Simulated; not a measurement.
# NiSe2: forces, levels, charges and fields

The system is NiSe2, a known structure type filled with other elements, at an estimated volume. Wanted, at the geometry given: whether it is a metal or has a gap, how the charge is shared and how far the cell is from equilibrium.

Computed, not measured: unnamed code, DFT, r2SCAN, no spin polarisation, plane waves, PAW.

### 1 The cell

It takes space group P2_1 (No. 4, monoclinic). Conventional cell: a = 5.931 Å, b = 5.930 Å, c = 5.931 Å, α = 90.00°, β = 90.01°, γ = 90.00°. Ni (site symmetry 1) is surrounded by 6 Se at 2.48 to 2.52 Å. Ni (site symmetry 1) has 6 Se at 2.49 to 2.52 Å as nearest neighbours. Se (site symmetry 1) has 1 Se at 2.15 Å and 3 Ni at 2.48 to 2.50 Å as nearest neighbours. Around Se (site symmetry 1) lie 1 Se at 2.16 Å and 3 Ni at 2.48 to 2.52 Å. Se (site symmetry 1) is surrounded by 1 Se at 2.15 Å and 3 Ni at 2.50 to 2.52 Å. Se (site symmetry 1) is surrounded by 1 Se at 2.16 Å and 3 Ni at 2.49 to 2.52 Å.

As a file:

```cif
data_structure
_symmetry_space_group_name_H-M 'P 1'
_symmetry_Int_Tables_number 1
_cell_length_a 5.9308
_cell_length_b 5.9298
_cell_length_c 5.9308
_cell_angle_alpha 90.000
_cell_angle_beta 89.990
_cell_angle_gamma 90.000
_cell_volume 208.58
loop_
_atom_site_label
_atom_site_type_symbol
_atom_site_fract_x
_atom_site_fract_y
_atom_site_fract_z
_atom_site_occupancy
Ni1 Ni 0.74750 0.10000 0.49750 1
Ni2 Ni 0.25250 0.60000 0.50250 1
Ni3 Ni 0.24830 0.10300 0.00190 1
Ni4 Ni 0.75170 0.60300 0.99810 1
Se1 Se 0.85300 0.99800 0.10600 1
Se2 Se 0.14700 0.49800 0.89400 1
Se3 Se 0.13700 0.99300 0.60600 1
Se4 Se 0.86300 0.49300 0.39400 1
Se5 Se 0.64400 0.20800 0.89600 1
Se6 Se 0.35600 0.70800 0.10400 1
Se7 Se 0.34710 0.20400 0.39700 1
Se8 Se 0.65290 0.70400 0.60300 1
```

The cell carries a charge of +2 e on a uniform background.

It is a restart: the density comes from an earlier run on this cell.

### 2 The calculation

input.yaml reads:

```yaml
crystal:
  lattice:
    - [5.93083, 0.0, 0.0]
    - [0.0, 5.92979, 0.0]
    - [0.00104, 0.0, 5.93083]
  atoms:
    - { symbol: Ni, position: [0.7475, 0.1, 0.4975] }
    - { symbol: Ni, position: [0.2525, 0.6, 0.5025] }
    - { symbol: Ni, position: [0.2483, 0.103, 0.0019] }
    - { symbol: Ni, position: [0.7517, 0.603, 0.9981] }
    - { symbol: Se, position: [0.853, 0.998, 0.106] }
    - { symbol: Se, position: [0.147, 0.498, 0.894] }
    - { symbol: Se, position: [0.137, 0.993, 0.606] }
    - { symbol: Se, position: [0.863, 0.493, 0.394] }
    - { symbol: Se, position: [0.644, 0.208, 0.896] }
    - { symbol: Se, position: [0.356, 0.708, 0.104] }
    - { symbol: Se, position: [0.3471, 0.204, 0.397] }
    - { symbol: Se, position: [0.6529, 0.704, 0.603] }
  symmetry: { tolerance: 0.0003 }
kpoints:
  mp_grid: { grid: [5, 5, 5], shift: [0, 0, 0] }
  band_path:
    path:
      - [0.0, 0.0, 0.0]
      - [0.0, -0.5, 0.0]
      - [0.0, -0.5, -0.5]
      - [0.0, 0.0, -0.5]
      - [0.0, 0.0, 0.0]
      - [-0.5, 0.0, -0.5]
      - [-0.5, -0.5, -0.5]
      - [0.0, -0.5, 0.0]
      - [-0.5, -0.5, 0.0]
      - [-0.5, 0.0, 0.0]
      - [0.0, 0.0, 0.0]
    npoints: 7
magnetization:
  spin_polarized: false
scf:
  occupations: { method: fermi_dirac }
  lower_state_search: "off"
  max_iter: 200
hamiltonian:
  pseudopotentials: { kind: paw }
  xc: r2scan
total_charge: 2
basis:
  ecutwfc: 500
  fft_grid_basis: typed
output:
  forces: true
  stress: true
  eigenvalues: true
  populations: true
  elf: true
  write_potential: true
  volumetric_format: npy
  dos:
    e_range: [-12, 8]
    de: 0.05
    projected: { site_lists: { Ni: [Ni], Se: [Se] } }
checkpoint:
  read: saved_state
```

On the command line:

```sh
dft run input.yaml --threads 1 --pin off --max-ram 2560MiB --backend cpu --events-out ev --progress --plain --runs-dir out
```

Log:

```text
Warning: RAYON_NUM_THREADS=1 ignored (pool sized by the plan → 1); use --threads N
Engine: dft, x86_64-unknown-linux-gnu
Pseudopotentials: kind: paw
Pseudopotential: Ni, paw, valence charge 18, recommended cutoff 500 eV (meta_gga), Ni.paw
Pseudopotential: Se, paw, valence charge 16, recommended cutoff 500 eV (meta_gga), Se.paw
Functional definition: r2SCAN
  parameter k0 = 0.174
  parameter k1 = 0.065
  parameter a1 = 4.9479
  exchange = r2scan_x(k0 = k0, k1 = k1, a1 = a1)
  correlation = r2scan_c
Crystal: 12 atoms, lattice volume = 208.579 Å³
Basis set: ecut = 500 eV, 5257 PW (Γ), exchange–correlation on 180×180×180 points (64 copies of the dense FFT grid, shifted against one another)
Bands: 119, of which v1, the nominal top of the filled ones, is band 99 counted from 1 (98 counted from 0)
Symmetry: 2 space group operations
Space group: P21 (ITA 4), of the structure as read, at distance tolerance 8.9e-4 Å
k-points: 39 of 125 (time reversal used)
Non-local potential: Ni, projectors of the file, l = 0: 3, l = 1: 2, l = 2: 3, l = 3: 1
Non-local potential: Se, projectors of the file, l = 0: 2, l = 1: 2, l = 2: 3, l = 3: 1
PAW form: soft (Blöchl's): semilocal exchange-correlation on the pseudo side does not see the compensation charge
PAW frozen core: Ni, regenerated for the run's functional (the file was generated under x = pbe(κ = 0.804, μ = 0.2195149727645171), c = pbe(β = 0.06672455060314922))
PAW frozen core: Se, regenerated for the run's functional (the file was generated under x = pbe(κ = 0.804, μ = 0.2195149727645171), c = pbe(β = 0.06672455060314922))
PAW one-centre angular grid: Ni, 590 points (default); XC on 160 Gauss nodes
PAW one-centre angular grid: Se, 590 points (default); XC on 160 Gauss nodes
Initial density: read from a saved state, or passed on in memory by an earlier SCF of this step, an earlier step, the calling program or the single point that the run made first
Initial wavefunctions: pseudopotential atomic-orbital guess
Functional: x = r2scan, c = r2scan; τ floored in thin density (d = 2e-4 eV/Å³)
iter 1 solved again at ethr=7.68e-6 eV; its pass at ethr=3.10e-3 eV (dr2=1.52e-2 eV) is discarded
SCF iter   1: F=-67233.006503 eV  HF=-67232.916533 eV  |F-HF|=9.00e-2  |Δ(HF+E_count)|=         —  Δρ=6.90e-3  dr2=1.56e-2  dr2_τ=1.01e-2  ethr=7.68e-6  ⟨swp⟩=2.1  Hψ=25186  notcnv=0
preconditioner: auto → LDOS  [metal: Δε(μ)=0.026 eV  Ē_g=9.838 eV  σ=0.100 eV  W_gap=0.06  n_scr=80 (ndim 8)  ℏωp=23.8 eV  f_vac=0.013  D(μ)=8.99/eV (n_scr^D=80)  β→1.0]
SCF iter   2: F=-67233.017497 eV  HF=-67233.017924 eV  |F-HF|=4.27e-4  |Δ(HF+E_count)|=   1.01e-1  Δρ=5.87e-4  dr2=8.70e-4  dr2_τ=4.79e-5  ethr=7.68e-6  ⟨swp⟩=2.0  Hψ=9438  notcnv=0
SCF iter   3: F=-67233.016308 eV  HF=-67233.018182 eV  |F-HF|=1.87e-3  |Δ(HF+E_count)|=   2.58e-4  Δρ=1.15e-3  dr2=1.80e-3  dr2_τ=8.41e-6  ethr=4.39e-7  ⟨swp⟩=2.0  Hψ=8621  notcnv=0
SCF iter   4: F=-67233.017874 eV  HF=-67233.017893 eV  |F-HF|=1.89e-5  |Δ(HF+E_count)|=   2.88e-4  Δρ=1.38e-4  dr2=3.14e-5  dr2_τ=1.24e-6  ethr=4.39e-7  ⟨swp⟩=2.0  Hψ=8370  notcnv=0
SCF iter   5: F=-67233.017837 eV  HF=-67233.017852 eV  |F-HF|=1.45e-5  |Δ(HF+E_count)|=   4.13e-5  Δρ=9.85e-5  dr2=1.48e-5  dr2_τ=1.06e-7  ethr=1.59e-8  ⟨swp⟩=2.0  Hψ=6275  notcnv=0
SCF iter   6: F=-67233.017849 eV  HF=-67233.017850 eV  |F-HF|=1.43e-6  |Δ(HF+E_count)|=   1.56e-6  Δρ=3.00e-5  dr2=1.53e-6  dr2_τ=8.25e-9  ethr=7.46e-9  ⟨swp⟩=2.0  Hψ=5362  notcnv=0
SCF iter   7: F=-67233.017850 eV  HF=-67233.017850 eV  |F-HF|=2.38e-8  |Δ(HF+E_count)|=   3.07e-8  Δρ=6.11e-6  dr2=3.08e-8  dr2_τ=1.90e-9  ethr=5.05e-11  ⟨swp⟩=7.1  Hψ=29687  notcnv=0
SCF 1 converged in 7 iterations: F = -67233.017850 eV  dr2 = 3.08e-8
NSCF: frozen V_eff on 71 k-points
SCF converged after 7 iterations
Free energy (F): -67233.017850 eV
Harris-Foulkes:  -67233.017850 eV  (|F-HF|=2.38e-8)
Internal energy: -67232.732572 eV  (E = F + TS)
E sigma→0 (E₀):  -67232.875211 eV
Entropy (-TS):   -0.285278 eV (-23.773 meV/atom)
Fermi energy:    12.378194 eV
--- Per-component energies (eV) ---
  E_band       = -4388.634301
  E_kinetic    = 2050.434575
  E_local      = -33829.219226  (includes V_loc(G=0)·N_el)
  E_nonlocal   = -2172.703832
  E_hartree    = 15699.930996
  E_xc         = -1078.309001
  E_vxc        = -1278.841779  (∫ρ·V_xc dr)
  E_paw        = -22000.282375  (= ΣΔE_a)
  E_vpaw       = -630.691344  (= ΣTr[D̂ρ^β])
  E_aug_tail   = -0.000733  (compensation charges beyond the density's cutoff)
  E_vtau       = 72.550392  (kinetic-family band-sum trace: ∫τ·v_τ [+ j·A + Jᵃ·Aᵃ] dr)
  E_ewald      = -25887.264540
  E_core_change = -15.318436  (= ΣΔE_core)
  E_smearing   = -0.285278  (= −TS)
  E_closure    = 0.000000  (closes the sum)
  E_deformation_potential = 36.968028  (in the stress; not in F)
  Σ components = -67233.017850   (vs F -67233.017850, Δ=0.00e0)
--- Forces (eV/Å), atoms counted from 1 ---
  atom   1  Ni     0.00039386     0.00201611     0.08582967
  atom   2  Ni    -0.00039386     0.00201611    -0.08582967
  atom   3  Ni    -0.02341774    -0.02986461    -0.03807361
  atom   4  Ni     0.02341774    -0.02986461     0.03807361
  atom   5  Se     2.03151553    -2.08035794     1.97365839
  atom   6  Se    -2.03151553    -2.08035794    -1.97365839
  atom   7  Se    -1.70285869    -1.90792041     2.00402739
  atom   8  Se     1.70285869    -1.90792041    -2.00402739
  atom   9  Se    -2.06138745     1.98979847    -2.06942175
  atom  10  Se     2.06138745     1.98979847     2.06942175
  atom  11  Se     2.27461314     2.02637255    -2.00752590
  atom  12  Se    -2.27461314     2.02637255     2.00752590
  max |Σ_I F_I| component: 8.83e-5 eV/Å
--- Stress (GPa, compression-positive) ---
        5.901899       0.000000       0.080819
        0.000000       5.929097       0.000000
        0.080812       0.000000       5.896190
  P = ⅓ Tr σ = 5.9091 GPa (59.091 kbar)
--- Band table (eV; the first three rows and the last of 39) ---
  k-point 0: bands = ["-94.5708", "-94.5708", "-94.5602", "-94.5601", "-53.5127", "-53.5126", "-53.5105", "-53.5104", "-53.5027", "-53.5026", "-53.4995", "-53.4995", "-53.4397", "-53.4397", "-53.4286", "-53.4286", "-37.2473", "-37.2470", "-37.2461", "-37.2456", "-37.1202", "-37.1199", "-37.1198", "-37.1192", "-37.1188", "-37.1184", "-37.1181", "-37.1177", "-37.0465", "-37.0464", "-37.0453", "-37.0451", "-37.0443", "-37.0441", "-37.0438", "-37.0438", "-37.0397", "-37.0388", "-37.0373", "-37.0368", "-36.9786", "-36.9783", "-36.9782", "-36.9780", "-36.9759", "-36.9757", "-36.9754", "-36.9752", "-36.9502", "-36.9500", "-36.9499", "-36.9498", "-36.9458", "-36.9456", "-36.9456", "-36.9453", "-5.0077", "-3.7634", "-3.7571", "-3.7402", "-0.1451", "-0.1278", "-0.1246", "0.7158", "6.3975", "6.4042", "6.4140", "6.6275", "6.6304", "6.6611", "6.7997", "7.4193", "7.4487", "7.6130", "7.6444", "7.6592", "8.9081", "8.9160", "8.9230", "9.1565", "9.1716", "9.2373", "9.2429", "9.2539", "10.3442", "10.3455", "10.3495", "10.5124", "10.5143", "10.5568", "10.5576", "10.5604", "10.5870", "10.5918", "10.5924", "10.6464", "11.8059", "11.8075", "11.8128", "13.7858", "13.8069", "13.8080", "14.5096", "14.5495", "14.6056", "16.4452", "16.4500", "16.4640", "17.7754", "19.1896", "19.2054", "19.2066", "19.8762", "19.8938", "19.9316", "20.8016", "20.8210", "20.8240", "20.8742"]
[... 3 lines left out ...]
--- Löwdin populations: 12 sites ---
  site symbol       q [e]
     0     Ni     17.3307
     1     Ni     17.3307
     2     Ni     17.3305
     3     Ni     17.3305
     4     Se     15.9622
     5     Se     15.9622
     6     Se     15.9662
     7     Se     15.9662
     8     Se     15.9715
     9     Se     15.9715
    10     Se     15.9686
    11     Se     15.9686
  spilling = 0.004750 (of n_electrons = 198.000000)
```

Wall time 5 min (1 thread of an x86-64 CPU, shared host); peak memory 1.9 GiB.

### 3 Forces

Sizes of the largest forces and where they point against the nearest neighbour:

| atom | force (eV/Å) | nearest | distance (Å) | direction |
| --- | --- | --- | --- | --- |
| Se11 | 3.648 | Se7 | 2.16 | away from it |
| Se12 | 3.648 | Se8 | 2.16 | away from it |
| Se9 | 3.534 | Se5 | 2.15 | away from it |
| Se10 | 3.534 | Se6 | 2.15 | away from it |
| Se6 | 3.514 | Se10 | 2.15 | away from it |
| Se5 | 3.514 | Se9 | 2.15 | away from it |
| Se8 | 3.249 | Se12 | 2.16 | away from it |
| Se7 | 3.249 | Se11 | 2.16 | away from it |

### 4 Band structure

From bands.tsv, levels at the corners of the path, in eV from the Fermi level:

| point | band 98 | band 99 | band 100 | band 101 | band 102 | band 103 |
| --- | --- | --- | --- | --- | --- | --- |
| Γ | -0.57 | -0.56 | 1.41 | 1.43 | 1.43 | 2.13 |
| Z | -0.25 | 0.07 | 0.07 | 0.48 | 0.48 | 1.73 |
| D | -0.20 | -0.20 | -0.20 | 0.44 | 0.44 | 0.45 |
| B | -0.26 | 0.07 | 0.07 | 0.48 | 0.48 | 1.74 |
| Γ | -0.57 | -0.56 | 1.41 | 1.43 | 1.43 | 2.13 |
| A | -0.20 | -0.19 | -0.18 | 0.40 | 0.42 | 0.46 |
| E | -0.78 | -0.77 | -0.77 | 0.16 | 0.16 | 0.16 |
| Z | -0.25 | 0.07 | 0.07 | 0.48 | 0.48 | 1.73 |
| C2 | -0.20 | -0.19 | -0.19 | 0.40 | 0.40 | 0.48 |
| Y2 | -0.25 | 0.05 | 0.09 | 0.47 | 0.49 | 1.74 |
| Γ | -0.57 | -0.56 | 1.41 | 1.43 | 1.43 | 2.13 |

The same bands between the corners:

```
distance (1/Å)  band 100  band 101
          0.00      1.41      1.43
          0.23      1.10      1.23
          0.45     -0.01      0.62
          0.68      0.06      0.46
          0.91      0.02      0.37
          1.14     -0.02      0.34
          1.36      0.16      0.37
          1.59      0.07      0.48
          1.82      0.75      0.96
          2.04      1.36      1.40
          2.33      1.14      1.31
          2.65      0.08      0.52
          2.94     -0.20      0.41
          3.17     -0.48      0.32
          3.40     -0.77      0.16
          3.72     -0.03      0.27
          4.04      0.08      0.47
          4.30      0.12      0.43
          4.53      0.14      0.28
          4.75     -0.05      0.34
          4.98      0.07      0.42
          5.21      0.09      0.47
          5.43      0.75      0.96
          5.66      1.35      1.41
```

### 5 Total and projected density of states

States per cell by energy window, from dos.tsv and pdos.tsv (tetrahedra; eV from the Fermi level):

| from | to | total | Ni d | Se p |
| --- | --- | --- | --- | --- |
| -4.5 | -4.0 | 5.68 | 1.18 | 4.15 |
| -4.0 | -3.5 | 2.10 | 0.53 | 1.44 |
| -3.5 | -3.0 | 5.58 | 2.41 | 2.85 |
| -3.0 | -2.5 | 6.28 | 2.64 | 3.36 |
| -2.5 | -2.0 | 3.64 | 1.80 | 1.70 |
| -2.0 | -1.5 | 22.15 | 19.95 | 1.74 |
| -1.5 | -1.0 | 1.86 | 1.07 | 0.72 |
| -1.0 | -0.5 | 0.82 | 0.62 | 0.14 |
| -0.5 | 0.0 | 5.28 | 3.40 | 1.53 |
| 0.0 | 0.5 | 3.07 | 1.55 | 1.36 |
| 0.5 | 1.0 | 3.82 | 1.61 | 2.02 |
| 1.0 | 1.5 | 2.44 | 0.87 | 1.46 |
| 1.5 | 2.0 | 0.51 | 0.16 | 0.33 |
| 2.0 | 2.5 | 0.04 | 0.01 | 0.03 |
| 2.5 | 3.0 | 1.32 | 0.05 | 0.97 |
| 3.0 | 3.5 | 4.32 | 0.17 | 3.17 |

### 6 How the electrons are shared

Gathered by element (positive charge: electrons given up):

| element | atoms | Löwdin charge (e) |
| --- | --- | --- |
| Ni | 4 | +0.67 |
| Se | 8 | +0.03 to +0.04 |

The Löwdin projection spills 0.5 % of the electrons and depends on the orbitals chosen; where it disagrees with Bader's partition, neither is an observable.

### 7 Fields in real space

Maps in the plane spanned by a and b at height 0.002 along c (axes of the input's cell), one cell: a runs left to right (18 points from zero), b bottom to top (18 points), 90° apart. Near the nuclei they are pseudo-fields.

Valence density. Ten steps from '0' (0.07 e/Å³) to '9' (47.70 e/Å³), finer at the low end (step k begins (100^(k/10) - 1)/99 of the way up):
```
100011000000012321
000000100000001111
000001111000001110
000011221100001000
000012332100133100
000112332101477410
011122211101599620
112222110001588510
123321000000244210
112221000000011000
011110000000100000
001110000011110000
000010000112211000
000133100123321000
001477410123321100
002699610111222111
101588510001122321
101244200000112332
```

ELF. Ten even steps from '0' (0.05) to '9' (0.82):
```
841111121001478899
720136776200379999
300379999620257887
000479999841111232
012578789951121111
355788789941254311
787899888821377412
998888766511356313
998787532111123214
899887410012111114
799997300257753102
378874202689997200
023211114899997300
011112115998787521
311345214998788755
721487312888899878
931365311566788889
951232111123578789
```

Atoms within 0.2 Å of the plane, in fractions of a and b: Ni at (0.25, 0.10), Ni at (0.75, 0.60).

At the density minimum on each short contact:

| contact | length (Å) | minimum at (fraction) | density (e/Å³) | ELF |
| --- | --- | --- | --- | --- |
| Se5–Se9 | 2.154 | 0.50 | 0.961 | 0.77 |
| Ni1–Se5 | 2.479 | 0.45 | 0.409 | 0.30 |

```
fraction  Se5–Se9  Ni1–Se5
     0.2     9.39     7.62
     0.3     2.36     1.33
     0.4     1.05    0.445
     0.5    0.961    0.439
     0.6     1.05    0.675
     0.7     2.35     1.39
     0.8     9.39     6.13
```

(Smooth valence density in e/Å³ at fractions of each contact.)

### 8 Summary of results

```
                                                 quantity                value
                                            largest force     3.648 eV/Å on Se
                                                character                metal
density of states, mean within 0.25 eV of the Fermi level  8.3 per eV per cell
```

The cell is metallic; within 0.25 eV of the Fermi level the density of states averages 8.3 per eV per cell, mostly Ni d (55 %) and Se p (40 %). Forces reach 3.6 eV/Å, so the geometry is far from rest and the levels are not those of the relaxed cell. The atoms are not at rest: the largest force, 3.65 eV/Å, acts on Se.

Limits of this run: no spin polarisation, so a magnetic state may lie lower; charged cell with a uniform background.
